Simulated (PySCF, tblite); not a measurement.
# C4H6N2S: diradical character, part 3 of 4

tblite 0.8.0 and PySCF 2.14.0. Atoms count from 0. Earlier steps stand in the parts before.

### 13 Diradical character: CASSCF and SC-NEVPT2/def2-SVP (4,4), geometry of multiplicity 1

What the job is given:

```
{"job": {"kind": "cas", "basis": "def2-SVP", "active": "natural", "max": 8}, "charge": 0, "high_spin_multiplicity": 3}
C     -2.500742    -0.773079    -0.314088
N     -2.128560     0.203328     0.546388
C     -0.759153     0.412259     0.625601
C     -0.212649    -0.486107    -0.243511
S      1.431748    -0.849904    -0.705578
C      2.291934     0.475591     0.156154
N     -1.286705    -1.175123    -0.782064
H     -2.807721     0.728366     1.079509
H     -0.297238     1.159555     1.263034
H      3.355964     0.369901    -0.094001
H      1.935587     1.459222    -0.182989
H      2.170387     0.383784     1.245432
H     -1.192950    -1.907892    -1.472585
```

Method: CASSCF and SC-NEVPT2/def2-SVP spin states, gas phase.

The log of the run:

```text
start orbitals: natural orbitals of the high-spin HF determinant (converged)
active space: 4 electrons in 4 orbitals, 28 closed; orbitals optimised for multiplicities 3 1
macro   0  E = -660.9291004120  dE =  0.000e+00  |g| = 2.936e-01
macro   1  E = -660.9449551200  dE = -1.585e-02  |g| = 1.122e-01
macro   2  E = -660.9468104938  dE = -1.855e-03  |g| = 6.098e-02
macro   3  E = -660.9476482042  dE = -8.377e-04  |g| = 2.335e-02
macro   4  E = -660.9478430400  dE = -1.948e-04  |g| = 1.209e-02
macro   5  E = -660.9482220726  dE = -3.790e-04  |g| = 2.587e-02
macro   6  E = -660.9488155011  dE = -5.934e-04  |g| = 4.652e-02
macro   7  E = -660.9495589332  dE = -7.434e-04  |g| = 5.521e-02
macro   8  E = -660.9503982404  dE = -8.393e-04  |g| = 4.259e-02
macro   9  E = -660.9510220635  dE = -6.238e-04  |g| = 1.874e-02
macro  10  E = -660.9512284392  dE = -2.064e-04  |g| = 1.644e-02
macro  11  E = -660.9513355050  dE = -1.071e-04  |g| = 1.513e-02
...
macro  41  E = -660.9612645283  dE = -1.642e-03  |g| = 3.374e-02
macro  42  E = -660.9617646248  dE = -5.001e-04  |g| = 2.507e-02
macro  43  E = -660.9622155780  dE = -4.510e-04  |g| = 1.205e-02
macro  44  E = -660.9623737770  dE = -1.582e-04  |g| = 7.835e-03
macro  45  E = -660.9624061995  dE = -3.242e-05  |g| = 4.772e-03
macro  46  E = -660.9624151927  dE = -8.993e-06  |g| = 3.182e-03
macro  47  E = -660.9624175289  dE = -2.336e-06  |g| = 2.243e-03
macro  48  E = -660.9624184790  dE = -9.501e-07  |g| = 1.553e-03
macro  49  E = -660.9624188150  dE = -3.359e-07  |g| = 4.536e-04
macro  50  E = -660.9624188842  dE = -6.920e-08  |g| = 2.591e-04
CASSCF converged, mean energy = -660.9624188842
2S+1 = 3  root 0  E(CAS) = -660.87872112  E(NEVPT2) = -661.80012739  occupations 1.978 1.001 0.999 0.022
2S+1 = 3  root 1  E(CAS) = -660.57008421  E(NEVPT2) = -661.66284728  occupations 1.922 1.040 0.927 0.112
2S+1 = 1  root 0  E(CAS) = -661.04611665  E(NEVPT2) = -661.98228029  occupations 1.979 1.925 0.075 0.021
2S+1 = 1  root 1  E(CAS) = -660.67086485  E(NEVPT2) = -661.71337154  occupations 1.973 1.145 0.855 0.027
2S+1 = 1  root 2  E(CAS) = -660.56321101  E(NEVPT2) = -661.65469006  occupations 1.927 1.031 0.931 0.111
D(spin-spin) = -0.3432 cm-1, E/D = 0.056
D(spin-orbit) = 0.0009 cm-1, D(total) = -0.3429 cm-1, E/D = 0.057
```

Run time: 20 s. Hardware: 1 thread of Intel Xeon at 2.70GHz, shared host; peak memory 0.58 GiB.

Key values:

```
                   quantity            value
low less high spin (NEVPT2)  -114.3 kcal/mol
         diradical index y0             0.07
               zero-field D      -0.343 cm⁻¹
```

### 14 Diradical character: CASSCF and SC-NEVPT2/def2-SVP (4,4), geometry of multiplicity 1

Settings changed since step 13:

```diff
@@ -1,2 +1,2 @@
-{"job": {"kind": "cas", "basis": "def2-SVP", "active": "natural", "max": 8}, "charge": 0, "high_spin_multiplicity": 3}
+{"job": {"kind": "cas", "basis": "def2-SVP", "active": "natural", "max": 8, "thr": 0.006, "orbitals": "high"}, "charge": 0, "high_spin_multiplicity": 3}
 C     -2.500742    -0.773079    -0.314088
```

With the program's defaults for keys left out, this is: CASSCF and SC-NEVPT2/def2-SVP spin states, gas phase.

The log of the run:

```text
start orbitals: natural orbitals of the high-spin HF determinant (converged)
active space: 4 electrons in 4 orbitals, 28 closed; orbitals optimised for multiplicities 3
macro   0  E = -660.8378694174  dE =  0.000e+00  |g| = 2.870e-01
macro   1  E = -660.8609409484  dE = -2.307e-02  |g| = 1.363e-01
macro   2  E = -660.8598588188  step rejected
macro   3  E = -660.8640594861  dE = -3.119e-03  |g| = 9.210e-02
macro   4  E = -660.8660761809  dE = -2.017e-03  |g| = 3.329e-02
macro   5  E = -660.8663826097  dE = -3.064e-04  |g| = 1.992e-02
macro   6  E = -660.8665790457  dE = -1.964e-04  |g| = 1.643e-02
macro   7  E = -660.8668619163  dE = -2.829e-04  |g| = 2.573e-02
macro   8  E = -660.8675065929  dE = -6.447e-04  |g| = 5.089e-02
macro   9  E = -660.8682083630  dE = -7.018e-04  |g| = 5.737e-02
macro  10  E = -660.8694494379  dE = -1.241e-03  |g| = 4.449e-02
macro  11  E = -660.8700999213  dE = -6.505e-04  |g| = 2.726e-02
...
macro  30  E = -660.8798388201  dE = -1.038e-03  |g| = 4.336e-02
macro  31  E = -660.8807965178  dE = -9.577e-04  |g| = 1.709e-02
macro  32  E = -660.8810550732  dE = -2.586e-04  |g| = 9.160e-03
macro  33  E = -660.8811683143  dE = -1.132e-04  |g| = 4.462e-03
macro  34  E = -660.8811868256  dE = -1.851e-05  |g| = 3.696e-03
macro  35  E = -660.8812033339  dE = -1.651e-05  |g| = 2.327e-03
macro  36  E = -660.8812047289  dE = -1.395e-06  |g| = 1.449e-03
macro  37  E = -660.8812055481  dE = -8.191e-07  |g| = 5.968e-04
macro  38  E = -660.8812056372  dE = -8.917e-08  |g| = 3.546e-04
macro  39  E = -660.8812056706  dE = -3.339e-08  |g| = 1.300e-04
CASSCF converged, mean energy = -660.8812056706
2S+1 = 3  root 0  E(CAS) = -660.88120567  E(NEVPT2) = -661.79967563  occupations 1.978 1.001 0.999 0.022
2S+1 = 3  root 1  E(CAS) = -660.58582553  E(NEVPT2) = -661.66308775  occupations 1.940 1.026 0.946 0.087
2S+1 = 1  root 0  E(CAS) = -661.03815473  E(NEVPT2) = -661.97779636  occupations 1.979 1.917 0.084 0.021
2S+1 = 1  root 1  E(CAS) = -660.66784010  E(NEVPT2) = -661.71652215  occupations 1.974 1.145 0.855 0.026
2S+1 = 1  root 2  E(CAS) = -660.57796698  E(NEVPT2) = -661.65328280  occupations 1.937 1.024 0.941 0.097
D(spin-spin) = -0.3453 cm-1, E/D = 0.056
D(spin-orbit) = 0.0029 cm-1, D(total) = -0.3446 cm-1, E/D = 0.058
```

Wall time 14 s (1 thread of Intel Xeon at 2.70GHz, shared host); peak memory 0.58 GiB.

J and the spin gap of this run are not to be taken as properties: the orbitals were optimised for multiplicity 3 alone, so the other state lies too high.

### 15 Diradical character: HF/def2-SVP, geometry of multiplicity 1

Settings changed since step 14:

```diff
@@ -1,2 +1,2 @@
-{"job": {"kind": "cas", "basis": "def2-SVP", "active": "natural", "max": 8, "thr": 0.006, "orbitals": "high"}, "charge": 0, "high_spin_multiplicity": 3}
+{"job": {"kind": "bs", "xc": "HF", "basis": "def2-SVP", "rks": true, "grid": 1}, "charge": 0, "high_spin_multiplicity": 3}
 C     -2.500742    -0.773079    -0.314088
```

With the program's defaults for keys left out, this is: HF/def2-SVP high-spin, broken-symmetry and restricted single points, gas phase.

The log of the run:

```text
high-spin state, multiplicity 3
final grid: 110800 points
cycle   1  E = -660.6446726859  dE =  2.183e+00  |g| = 4.519e-01  |ddm| = 6.597e+00
cycle   2  E = -660.7530890546  dE = -1.084e-01  |g| = 3.036e-01  |ddm| = 1.737e+00
cycle   3  E = -660.8023817405  dE = -4.929e-02  |g| = 7.206e-02  |ddm| = 8.420e-01
cycle   4  E = -660.8114094193  dE = -9.028e-03  |g| = 3.404e-02  |ddm| = 6.528e-01
cycle   5  E = -660.8146477554  dE = -3.238e-03  |g| = 2.479e-02  |ddm| = 5.342e-01
cycle   6  E = -660.8173829177  dE = -2.735e-03  |g| = 1.751e-02  |ddm| = 5.745e-01
cycle   7  E = -660.8190168966  dE = -1.634e-03  |g| = 1.143e-02  |ddm| = 4.629e-01
cycle   8  E = -660.8197058773  dE = -6.890e-04  |g| = 8.312e-03  |ddm| = 1.800e-01
cycle   9  E = -660.8201994219  dE = -4.935e-04  |g| = 7.210e-03  |ddm| = 8.776e-02
cycle  10  E = -660.8205570606  dE = -3.576e-04  |g| = 6.932e-03  |ddm| = 7.882e-02
cycle  11  E = -660.8208660743  dE = -3.090e-04  |g| = 6.793e-03  |ddm| = 8.315e-02
cycle  12  E = -660.8213257452  dE = -4.597e-04  |g| = 6.586e-03  |ddm| = 1.445e-01
cycle  13  E = -660.8224428295  dE = -1.117e-03  |g| = 4.085e-03  |ddm| = 4.290e-01
cycle  14  E = -660.8223202325  dE =  1.226e-04  |g| = 4.959e-03  |ddm| = 6.355e-02
cycle  15  E = -660.8226481306  dE = -3.279e-04  |g| = 2.477e-03  |ddm| = 2.437e-01
cycle  16  E = -660.8226791442  dE = -3.101e-05  |g| = 2.767e-03  |ddm| = 2.065e-01
cycle  17  E = -660.8227027199  dE = -2.358e-05  |g| = 1.672e-03  |ddm| = 1.435e-01
cycle  18  E = -660.8227111990  dE = -8.479e-06  |g| = 1.524e-03  |ddm| = 4.244e-02
cycle  19  E = -660.8227327237  dE = -2.152e-05  |g| = 5.000e-04  |ddm| = 1.032e-01
cycle  20  E = -660.8227348903  dE = -2.167e-06  |g| = 2.679e-04  |ddm| = 3.465e-02
cycle  21  E = -660.8227352747  dE = -3.844e-07  |g| = 1.275e-04  |ddm| = 1.106e-02
cycle  22  E = -660.8227353683  dE = -9.370e-08  |g| = 6.419e-05  |ddm| = 8.148e-03
cycle  23  E = -660.8227353929  dE = -2.452e-08  |g| = 3.625e-05  |ddm| = 1.550e-03
cycle  24  E = -660.8227353989  dE = -6.012e-09  |g| = 2.147e-05  |ddm| = 7.959e-04
converged SCF energy = -660.8227353989

broken-symmetry state, M_S = 0, start: spins of the second site flipped
final grid: 52112 points
cycle   1  E = -660.8409539102  dE = -4.548e-02  |g| = 8.834e-02  |ddm| = 9.151e-01
cycle   2  E = -660.9067216266  dE = -6.577e-02  |g| = 1.073e-01  |ddm| = 1.602e+00
cycle   3  E = -660.9064722813  dE =  2.493e-04  |g| = 1.073e-01  |ddm| = 5.784e-03
cycle   4  E = -660.9988815606  dE = -9.241e-02  |g| = 6.827e-02  |ddm| = 2.147e+00
cycle   5  E = -661.0113519403  dE = -1.247e-02  |g| = 1.702e-02  |ddm| = 5.673e-01
cycle   6  E = -661.0119584033  dE = -6.065e-04  |g| = 1.184e-02  |ddm| = 7.148e-02
cycle   7  E = -661.0121767614  dE = -2.184e-04  |g| = 8.754e-03  |ddm| = 4.581e-02
cycle   8  E = -661.0122408247  dE = -6.406e-05  |g| = 8.058e-03  |ddm| = 3.252e-02
cycle   9  E = -661.0122493410  dE = -8.516e-06  |g| = 8.005e-03  |ddm| = 1.054e-02
cycle  10  E = -661.0122511311  dE = -1.790e-06  |g| = 7.933e-03  |ddm| = 1.266e-03
cycle  11  E = -661.0123127495  dE = -6.162e-05  |g| = 4.049e-03  |ddm| = 1.969e-02
cycle  12  E = -661.0123363739  dE = -2.362e-05  |g| = 1.290e-03  |ddm| = 1.567e-02
cycle  13  E = -661.0123387397  dE = -2.366e-06  |g| = 6.257e-04  |ddm| = 3.634e-03
cycle  14  E = -661.0123400641  dE = -1.324e-06  |g| = 2.934e-04  |ddm| = 3.537e-03
cycle  15  E = -661.0123403482  dE = -2.840e-07  |g| = 2.296e-04  |ddm| = 1.190e-03
cycle  16  E = -661.0123406535  dE = -3.053e-07  |g| = 1.993e-04  |ddm| = 1.182e-03
cycle  17  E = -661.0123410333  dE = -3.799e-07  |g| = 1.603e-04  |ddm| = 1.726e-03
cycle  18  E = -661.0123415074  dE = -4.740e-07  |g| = 9.207e-05  |ddm| = 3.250e-03
cycle  19  E = -661.0123416430  dE = -1.356e-07  |g| = 5.040e-05  |ddm| = 1.962e-03
cycle  20  E = -661.0123416675  dE = -2.452e-08  |g| = 2.605e-05  |ddm| = 8.216e-04
cycle  21  E = -661.0123416720  dE = -4.542e-09  |g| = 1.042e-05  |ddm| = 3.729e-04
converged SCF energy = -661.0123416720

<S^2> high spin = 2.1265, broken symmetry = 0.0000
E(HS) - E(BS) = 41613.77 cm-1
J_noodleman = -41613.77 cm-1
J_unprojected = -20806.88 cm-1
J_yamaguchi = -19569.48 cm-1

restricted closed-shell singlet
final grid: 52112 points
cycle   1  E = -661.0096961383  dE = -1.327e-02  |g| = 9.550e-02  |ddm| = 4.123e-01
cycle   2  E = -661.0116038801  dE = -1.908e-03  |g| = 5.200e-02  |ddm| = 1.555e-01
cycle   3  E = -661.0123032091  dE = -6.993e-04  |g| = 7.895e-03  |ddm| = 5.462e-02
cycle   4  E = -661.0123345847  dE = -3.138e-05  |g| = 3.448e-03  |ddm| = 1.869e-02
cycle   5  E = -661.0123410002  dE = -6.415e-06  |g| = 8.771e-04  |ddm| = 9.669e-03
cycle   6  E = -661.0123415335  dE = -5.333e-07  |g| = 4.275e-04  |ddm| = 2.185e-03
cycle   7  E = -661.0123416565  dE = -1.230e-07  |g| = 1.190e-04  |ddm| = 1.308e-03
cycle   8  E = -661.0123416702  dE = -1.369e-08  |g| = 4.936e-05  |ddm| = 3.740e-04
cycle   9  E = -661.0123416725  dE = -2.289e-09  |g| = 1.211e-05  |ddm| = 1.909e-04
converged SCF energy = -661.0123416725
```

Wall time 9 s (1 thread of Intel Xeon at 2.70GHz, shared host); peak memory 0.58 GiB.

The broken-symmetry state collapsed to a closed shell, so its J has no meaning.

In short:

```
                   quantity            value
closed shell less high spin  -119.0 kcal/mol
```

### 16 Diradical character: r2SCAN/def2-SVP, geometry of multiplicity 1

Settings changed since step 15:

```diff
@@ -1,2 +1,2 @@
-{"job": {"kind": "bs", "xc": "HF", "basis": "def2-SVP", "rks": true, "grid": 1}, "charge": 0, "high_spin_multiplicity": 3}
+{"job": {"kind": "bs", "xc": "r2SCAN", "basis": "def2-SVP", "rks": true, "grid": 2}, "charge": 0, "high_spin_multiplicity": 3}
 C     -2.500742    -0.773079    -0.314088
```

Level: r2SCAN/def2-SVP high-spin, broken-symmetry and restricted single points, gas phase.

The log of the run:

```text
high-spin state, multiplicity 3
final grid: 110800 points
cycle   1  E = -662.9985222714  dE = -4.125e-02  |g| = 1.182e-01  |ddm| = 2.118e+00
cycle   2  E = -662.9257226012  dE =  7.280e-02  |g| = 3.338e-01  |ddm| = 1.905e+00
cycle   3  E = -662.9761363078  dE = -5.041e-02  |g| = 2.164e-01  |ddm| = 3.674e+00
cycle   4  E = -663.0108374050  dE = -3.470e-02  |g| = 7.132e-02  |ddm| = 1.068e+00
cycle   5  E = -663.0098463602  dE =  9.910e-04  |g| = 9.547e-02  |ddm| = 7.814e-01
cycle   6  E = -663.0159888268  dE = -6.142e-03  |g| = 6.609e-02  |ddm| = 4.967e-01
cycle   7  E = -663.0187339650  dE = -2.745e-03  |g| = 4.459e-02  |ddm| = 2.698e-01
cycle   8  E = -663.0206646573  dE = -1.931e-03  |g| = 2.546e-02  |ddm| = 3.257e-01
cycle   9  E = -663.0212984615  dE = -6.338e-04  |g| = 1.018e-02  |ddm| = 2.241e-01
cycle  10  E = -663.0213972377  dE = -9.878e-05  |g| = 3.843e-03  |ddm| = 4.531e-02
cycle  11  E = -663.0214096907  dE = -1.245e-05  |g| = 1.790e-03  |ddm| = 2.845e-02
cycle  12  E = -663.0214123250  dE = -2.634e-06  |g| = 7.373e-04  |ddm| = 5.308e-03
cycle  13  E = -663.0214134148  dE = -1.090e-06  |g| = 5.527e-04  |ddm| = 3.972e-03
cycle  14  E = -663.0214144356  dE = -1.021e-06  |g| = 3.475e-04  |ddm| = 4.970e-03
cycle  15  E = -663.0214149728  dE = -5.372e-07  |g| = 2.595e-04  |ddm| = 5.001e-03
cycle  16  E = -663.0214151916  dE = -2.188e-07  |g| = 1.460e-04  |ddm| = 2.526e-03
cycle  17  E = -663.0214152470  dE = -5.536e-08  |g| = 8.353e-05  |ddm| = 1.550e-03
cycle  18  E = -663.0214152395  dE =  7.478e-09  |g| = 1.366e-04  |ddm| = 3.704e-04
cycle  19  E = -663.0214152536  dE = -1.406e-08  |g| = 2.624e-05  |ddm| = 5.731e-04
cycle  20  E = -663.0214152541  dE = -5.032e-10  |g| = 1.973e-05  |ddm| = 1.321e-04
converged SCF energy = -663.0214152541

broken-symmetry state, M_S = 0, start: spins of the second site flipped
final grid: 110800 points
cycle   1  E = -663.1669679379  dE = -1.532e-01  |g| = 9.939e-02  |ddm| = 1.422e+00
cycle   2  E = -663.1645887000  dE =  2.379e-03  |g| = 1.579e-01  |ddm| = 3.729e-01
cycle   3  E = -663.1780720232  dE = -1.348e-02  |g| = 3.146e-02  |ddm| = 2.337e-01
cycle   4  E = -663.1796029772  dE = -1.531e-03  |g| = 1.883e-02  |ddm| = 9.536e-02
cycle   5  E = -663.1801357941  dE = -5.328e-04  |g| = 1.686e-02  |ddm| = 7.700e-02
cycle   6  E = -663.1803248948  dE = -1.891e-04  |g| = 6.210e-03  |ddm| = 3.178e-02
cycle   7  E = -663.1803484932  dE = -2.360e-05  |g| = 2.599e-03  |ddm| = 1.118e-02
cycle   8  E = -663.1803521042  dE = -3.611e-06  |g| = 1.242e-03  |ddm| = 4.127e-03
cycle   9  E = -663.1803529284  dE = -8.242e-07  |g| = 2.682e-04  |ddm| = 1.602e-03
cycle  10  E = -663.1803529587  dE = -3.027e-08  |g| = 1.946e-04  |ddm| = 5.763e-04
cycle  11  E = -663.1803529765  dE = -1.779e-08  |g| = 8.817e-05  |ddm| = 2.849e-04
cycle  12  E = -663.1803529806  dE = -4.063e-09  |g| = 3.880e-05  |ddm| = 1.467e-04
converged SCF energy = -663.1803529806

<S^2> high spin = 2.0123, broken symmetry = 0.0000
E(HS) - E(BS) = 34882.80 cm-1
J_noodleman = -34882.80 cm-1
J_unprojected = -17441.40 cm-1
J_yamaguchi = -17335.11 cm-1

restricted closed-shell singlet
final grid: 110800 points
cycle   1  E = -663.1593259603  dE =  1.273e-02  |g| = 2.820e-01  |ddm| = 5.460e-01
cycle   2  E = -663.0781300743  dE =  8.120e-02  |g| = 6.151e-01  |ddm| = 1.039e+00
cycle   3  E = -663.1798986754  dE = -1.018e-01  |g| = 4.356e-02  |ddm| = 7.090e-01
cycle   4  E = -663.1802405861  dE = -3.419e-04  |g| = 2.139e-02  |ddm| = 6.202e-02
cycle   5  E = -663.1803425413  dE = -1.020e-04  |g| = 6.278e-03  |ddm| = 2.726e-02
cycle   6  E = -663.1803517790  dE = -9.238e-06  |g| = 2.131e-03  |ddm| = 9.119e-03
cycle   7  E = -663.1803529298  dE = -1.151e-06  |g| = 4.269e-04  |ddm| = 2.800e-03
cycle   8  E = -663.1803529800  dE = -5.021e-08  |g| = 7.568e-05  |ddm| = 6.143e-04
cycle   9  E = -663.1803529812  dE = -1.202e-09  |g| = 3.583e-05  |ddm| = 1.044e-04
converged SCF energy = -663.1803529812
```

It took 1.8 min on 1 thread of Intel Xeon at 2.70GHz, shared host; peak memory 0.58 GiB.

The broken-symmetry state collapsed to a closed shell, so its J has no meaning.

From this job:

```
                   quantity           value
closed shell less high spin  -99.7 kcal/mol
```

[end of part 3 of 4]
